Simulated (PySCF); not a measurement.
# C2H8BS− (SMILES [BH3-]SCC): MP2/6-31G

What is the vertical singlet–triplet gap of C2H8BS− at MP2/6-31G? The job is set up through a Python script.

The calculation is run with PySCF 2.14.0.

### Step 1. The system as given

The species is C2H8BS− (12 atoms), meant as a singlet with charge -1. As SMILES, `[BH3-]SCC`. Geometry: relaxed at GFN2-xTB. This is one conformer, not always the lowest.

Bond lengths: B1–S2 1.953 Å, S2–C3 1.827 Å, C3–C4 1.519 Å, B1–H5 1.211 Å, B1–H6 1.203 Å, B1–H7 1.211 Å, C3–H8 1.093 Å, C3–H9 1.093 Å, C4–H10 1.088 Å, C4–H11 1.089 Å, C4–H12 1.094 Å. Some angles: B1–S2–C3 99.5°, S2–C3–C4 112.1°, S2–B1–H5 106.7°, S2–B1–H6 106.3°, S2–B1–H7 108.0°, S2–C3–H8 107.1°, S2–C3–H9 107.2°, C4–C3–H8 110.6°, C4–C3–H9 110.5°, C3–C4–H10 109.2°.

### Step 2. A single-point energy at MP2/6-31G

input.xyz reads:

```xyz
12

B      0.326050     1.938020    -0.007080
S     -0.104880     0.639300     1.386610
C     -0.772580    -0.707000     0.348390
C      0.327720    -1.556550    -0.264210
H     -0.701830     2.156840    -0.609100
H      0.734960     2.917290     0.558820
H      1.171910     1.451300    -0.724710
H     -1.418110    -1.315970     0.987030
H     -1.377680    -0.242500    -0.434010
H      0.979910    -0.922670    -0.861250
H      0.922360    -2.017200     0.522860
H     -0.087840    -2.340880    -0.903350
```

input.py reads:

```python
from pyscf import gto, mp

system = gto.M(
    atom='input.xyz',
    spin=0,
    verbose=3,
    max_memory=1860,
    charge=-1,
    basis='6-31g',
)

mf = system.RHF()
mf.conv_tol = 1e-10
mf.kernel()
if not mf.converged:
    mf = mf.newton().run(mf.mo_coeff, mf.mo_occ)

pt = mp.MP2(mf, frozen=8).run()
energy = pt.e_tot
print('E = %.10f Eh' % energy)
```

Started as:

```bash
$ OMP_NUM_THREADS=1 python input.py
```

Log:

```text
converged SCF energy = -502.525289698036
E(RMP2) = -502.83469970962  E_corr = -0.309410011583799
E(SCS-RMP2) = -502.843002157559  E_corr = -0.317712459522793
E = -502.8346997096 Eh
```

Wall time 1.2 s (1 thread of Arm Neoverse V2, shared host); peak memory 0.13 GiB.

### Step 3. The triplet

input.py reads:

```python
from pyscf import gto, mp

mol = gto.M(
    atom='''
B        0.326050       1.938020      -0.007080
S       -0.104880       0.639300       1.386610
C       -0.772580      -0.707000       0.348390
C        0.327720      -1.556550      -0.264210
H       -0.701830       2.156840      -0.609100
H        0.734960       2.917290       0.558820
H        1.171910       1.451300      -0.724710
H       -1.418110      -1.315970       0.987030
H       -1.377680      -0.242500      -0.434010
H        0.979910      -0.922670      -0.861250
H        0.922360      -2.017200       0.522860
H       -0.087840      -2.340880      -0.903350
''',
    basis='6-31g',
    verbose=3,
    spin=2,
    charge=-1,
    max_memory=1860,
)

calc0 = mol.UHF()
calc0.conv_tol = 1e-10
calc0.kernel()
if not calc0.converged:
    calc0 = calc0.newton().run(calc0.mo_coeff, calc0.mo_occ)

pt = mp.MP2(calc0, frozen=8).run()
energy = pt.e_tot
print('Final energy', energy)
```

Started as:

```bash
$ OMP_NUM_THREADS=1 python input.py
```

Log:

```text
WARN: HOMO 0.11578594670914 >= LUMO -0.247076483672104

converged SCF energy = -502.321599652756  <S^2> = 2.0139759  2S+1 = 3.0093028
E(UMP2) = -502.618038172458  E_corr = -0.296438519702811
E(SCS-UMP2) = -502.624737268661  E_corr = -0.303137615905787
Final energy -502.6180381724584
```

Wall time 1.5 s (1 thread of Arm Neoverse V2, shared host); peak memory 0.14 GiB.

### Step 4. Results

At MP2/6-31G, 8 core orbitals frozen:

```
                                                           quantity          value
                                              singlet: total energy  -502.83470 Eh
                       singlet: HOMO energy (Hartree–Fock orbitals)       -3.23 eV
                       singlet: LUMO energy (Hartree–Fock orbitals)       10.38 eV
     singlet: HOMO–LUMO gap (to an unbound level, set by the basis)       13.61 eV
               singlet: correlation energy (8 core orbitals frozen)     -309.4 mEh
                                              triplet: total energy  -502.61804 Eh
triplet: HOMO energy (Hartree–Fock orbitals) (highest over α and β)        2.54 eV
 triplet: LUMO energy (Hartree–Fock orbitals) (lowest over α and β)        5.93 eV
               triplet: correlation energy (8 core orbitals frozen)     -296.4 mEh
                         triplet: ⟨S²⟩ of the reference determinant          2.014
                   vertical energy of the triplet above the singlet       5.896 eV
```

In words: At this shape the triplet lies 5.90 eV (136 kcal/mol) above the singlet. For an anion a state so high probably lies above electron detachment. The HOMO (triplet) lies at positive energy, 2.54 eV: the electron is unbound at this level or held by a compact basis; values depend on the basis.
